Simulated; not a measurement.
# In8P8H5C5N: the cost of one run

Program: an electronic-structure code. Level of theory: DFT PBE+D3(BJ), scalar-relativistic, plane waves, PAW. These are calculated values, not measurements.

The COD entry's cell or inner coordinates are ideal or old and differ from later refinements, so a difference from it is no clean test against experiment.

2 further runs of the same task are left out: 2 set aside as unsound or not needed.

## Step 1: The starting structure

It takes space group P3m1 (No. 156, trigonal). Conventional cell: a = 4.167 Å, b = 4.167 Å, c = 20.253 Å, α = 90.00°, β = 90.00°, γ = 120.00°. Around P (site symmetry 3m) lie 3 In at 2.55 Å. Around In (site symmetry 3m) lie 4 P at 2.55 to 2.81 Å. Around P (site symmetry 3m) lie 4 In at 2.46 to 2.81 Å. In (site symmetry 3m) has 3 P at 2.46 Å as nearest neighbours.

As a file:

```
P In
1.0
     8.33479    0.00000    0.00000
    -4.16740    7.21814    0.00000
     0.00000    0.00000   20.25333
P In
8 8
Direct
  0.50000 0.00000 0.39500
  0.50000 0.50000 0.39500
  0.00000 0.00000 0.39500
  0.00000 0.50000 0.39500
  0.66667 0.83333 0.57570
  0.66667 0.33333 0.57570
  0.16667 0.83333 0.57570
  0.16667 0.33333 0.57570
  0.16667 0.83333 0.43700
  0.16667 0.33333 0.43700
  0.66667 0.83333 0.43700
  0.66667 0.33333 0.43700
  0.33333 0.66667 0.60214
  0.33333 0.16667 0.60214
  0.83333 0.66667 0.60214
  0.83333 0.16667 0.60214
```

Miller indices refer to the conventional cell of the relaxed bulk, F-43m (No. 216): a = 5.894 Å, b = 5.894 Å, c = 5.894 Å, α = 90.00°, β = 90.00°, γ = 90.00°.

This (111) slab, 4.3 Å thick as cut, with 16 Å of vacuum, in a 2×2 surface cell; its outer planes are In (top) and P (bottom), was relaxed beforehand with its lower half held: -50828.5060 eV, work function 2.98 eV (top face), 5.73 eV (bottom face), dipole along +c 0.914 e·Å per cell.

## Step 2: pyridine, tilted, over a bridge (In-P) site

Contents of input.yaml:

```yaml
crystal:
  lattice:
    - [8.3347933365, 0.0, 0.0]
    - [-4.1673966682, 7.2181427647, 0.0]
    - [0.0, 0.0, 25.6374314137]
  atoms:
    - { symbol: P, position: [0.5, 0.0, 0.3120437407] }
    - { symbol: P, position: [0.5, 0.5, 0.3120437407] }
    - { symbol: P, position: [0.0, 0.0, 0.3120437407] }
    - { symbol: P, position: [0.0, 0.5, 0.3120437407] }
    - { symbol: In, position: [0.1666666667, 0.8333333333, 0.3452243768] }
    - { symbol: In, position: [0.1666666667, 0.3333333333, 0.3452243768] }
    - { symbol: In, position: [0.6666666667, 0.8333333333, 0.3452243768] }
    - { symbol: In, position: [0.6666666667, 0.3333333333, 0.3452243768] }
    - { symbol: P, position: [0.6666666667, 0.8333333333, 0.454797245] }
    - { symbol: P, position: [0.6666666667, 0.3333333333, 0.454797245] }
    - { symbol: P, position: [0.1666666667, 0.8333333333, 0.454797245] }
    - { symbol: P, position: [0.1666666667, 0.3333333333, 0.454797245] }
    - { symbol: In, position: [0.3333333333, 0.6666666667, 0.4756810726] }
    - { symbol: In, position: [0.3333333333, 0.1666666667, 0.4756810726] }
    - { symbol: In, position: [0.8333333333, 0.6666666667, 0.4756810726] }
    - { symbol: In, position: [0.8333333333, 0.1666666667, 0.4756810726] }
    - { symbol: C, position: [0.555385863, 0.6051375957, 0.633001825] }
    - { symbol: C, position: [0.4292816642, 0.6388782481, 0.6597868796] }
    - { symbol: C, position: [0.2403628596, 0.5307753653, 0.6486859235] }
    - { symbol: "N", position: [0.1809839045, 0.3944532138, 0.612149502] }
    - { symbol: C, position: [0.3015571337, 0.359391505, 0.5856374857] }
    - { symbol: C, position: [0.4915334763, 0.4645000619, 0.5956384876] }
    - { symbol: H, position: [0.7021105996, 0.6877020551, 0.6411734704] }
    - { symbol: H, position: [0.477311566, 0.7475127828, 0.688810848] }
    - { symbol: H, position: [0.1410124181, 0.5552518978, 0.6691052858] }
    - { symbol: H, position: [0.25, 0.25, 0.5568124451] }
    - { symbol: H, position: [0.588093405, 0.4372283855, 0.5746691482] }
basis:
  ecutwfc: 420
kpoints:
  mp_grid: { grid: [2, 2, 1] }
hamiltonian:
  xc: pbe
  dispersion: d3bj
scf:
  occupations: { method: gaussian, width: 0.05 }
output:
  forces: true
  eigenvalues: true
  write_density: true
  write_potential: true
  elf: true
  volumetric_format: npy
relax:
  adjacent_minimum: "off"
  f_tol: 0.04
  max_steps: 100
  constraints: [{ sites: [0, 1, 2, 3, 4, 5, 6, 7] }]
efield:
  axis: 3
  dipole_correction: true
  ramp_width: 0.04
```

On the command line:

```sh
dft run input.yaml --threads 4 --pin off --max-ram 10240MiB --backend cpu --events-out ev --progress --plain --runs-dir out
```

What time and memory should one allow on 4 threads of Arm Neoverse V2, shared host?

About 6.4 min, with a peak of 3.8 GiB.
